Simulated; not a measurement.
**BrClH5NSi (built from SMILES Br.N[SiH2]Cl): search for a transition state**

Is there a first-order saddle for this four-centre ligand exchange, which should form Si1–Br7, N2–H6 and break Si1–N2, H6–Br7, and which two structures does it connect?

The runs use an electronic-structure code, Gaussian basis; PBE0-D4, def2-SVP first, then def2-TZVP.

152 further runs of the same task are left out: 152 set aside as unsound or not needed. Runs told in other sessions of the task aren't counted.

## 1. Starting geometry

The guess: 9 atoms, charge 0, spin multiplicity 1.

Atoms are counted from 1 here; the program's logs count them from 0.

Bond lengths: Si1–N2 1.842 Å, Si1–H3 1.446 Å, Si1–H4 1.445 Å, Si1–Cl5 2.029 Å, N2–H6 1.170 Å, N2–H8 1.017 Å, N2–H9 1.017 Å. Angles: N2–Si1–H3 106.2°, N2–Si1–H4 106.1°, N2–Si1–Cl5 102.2°, H3–Si1–H4 124.6°, H3–Si1–Cl5 107.8°, H4–Si1–Cl5 107.8°, Si1–N2–H6 97.6°, Si1–N2–H8 114.8°, Si1–N2–H9 114.8°, H6–N2–H8 110.7°, H6–N2–H9 110.7°, H8–N2–H9 108.0°.

As a file:

```
Si   -0.7162    0.1635   -0.6299
N     0.4702   -0.5992    0.5547
H    -1.5202    1.0836    0.1425
H     0.0575    0.5271   -1.7955
Cl   -1.8906   -1.4131   -1.1334
H     1.0955    0.3615    0.7878
Br    1.3936    2.1689    0.5121
H     1.0616   -1.3248    0.1584
H     0.0487   -0.9673    1.4033
```

Distances that are to change: Si1–Br7 3.13 Å, N2–H6 1.17 Å, Si1–N2 1.84 Å, H6–Br7 1.85 Å.

## 2. Constrained relaxation of the guess

hold/in.yaml

```yaml
crystal:
  periodic: [false, false, false]
  atoms:
    - {symbol: Si, position_ang: [-0.716200, 0.163500, -0.629900]}
    - {symbol: N, position_ang: [0.470200, -0.599200, 0.554700]}
    - {symbol: H, position_ang: [-1.520200, 1.083600, 0.142500]}
    - {symbol: H, position_ang: [0.057500, 0.527100, -1.795500]}
    - {symbol: Cl, position_ang: [-1.890600, -1.413100, -1.133400]}
    - {symbol: H, position_ang: [1.095500, 0.361500, 0.787800]}
    - {symbol: Br, position_ang: [1.393600, 2.168900, 0.512100]}
    - {symbol: H, position_ang: [1.061600, -1.324800, 0.158400]}
    - {symbol: H, position_ang: [0.048700, -0.967300, 1.403300]}
basis:
  gaussian: {orbitals: def2-SVP}
hamiltonian: {xc: pbe0, dispersion: d4}
relax: {f_tol: 0.04, max_steps: 150, escape_saddle: false, constraints: [{distance: [0, 6]}, {distance: [1, 5]}, {distance: [0, 1]}, {distance: [5, 6]}]}
```

Run with:

```
> dft run in.yaml --threads 8 --pin off --events-out ev --progress --plain --max-ram 19148MiB
```

Further steps of the session: A starting Hessian; Saddle search in the small basis; Saddle search in triple zeta; Checking the order of the point; Relaxing after a step of 0.30 Å one way along the mode; Relaxing after a step of 0.30 Å the other way along the mode.

Before running it: what results should come out? Wanted: imaginary mode; barrier from the start side; barrier from the end side; energy of the step; pairs that change; zero-point energy at the saddle.

As calculated:

```
                       quantity                                        value
                 imaginary mode                                    128i cm⁻¹
    barrier from the start side                                 2.6 kcal/mol
      barrier from the end side                                 7.0 kcal/mol
             energy of the step                                -4.4 kcal/mol
              pairs that change  Si1–Br7 formed, N2–H6 formed, H6–Br7 broken
zero-point energy at the saddle                                     1.468 eV
```

**Reading.** One imaginary mode, 128i cm⁻¹, makes this a first-order saddle. It joins the planned start and end. At PBE0-D4/def2-TZVP the electronic barrier is 2.6 kcal/mol, about 4 kT at 298 K, and the step runs 4.4 kcal/mol downhill. A step off the saddle overshot and began above it in energy, so the link to its end is likely but not proven. Lower complexes than these ends may exist.

Run times: 160 of the runs behind this (inputs of 2 to 9 atoms) needed 0.15 to 79 s of wall time each (median 1.1 s), on 8 threads of Intel Xeon Platinum 8488C. Of these: PBE0-D4/def2-SVP (5 runs, 9 atoms), 0.6 to 33 s each; PBE0-D4/def2-TZVP relaxation (4 runs, 2 to 7 atoms), 0.75 to 9.5 s each; PBE0-D4/def2-TZVP vibrational analysis (7 runs, 2 to 9 atoms), 1 to 70 s each; PBE0-D4/def2-TZVP (2 runs, 9 atoms), 22 to 79 s each. Each time covers all that its run computed. The hosts were shared, and the program was a development build.
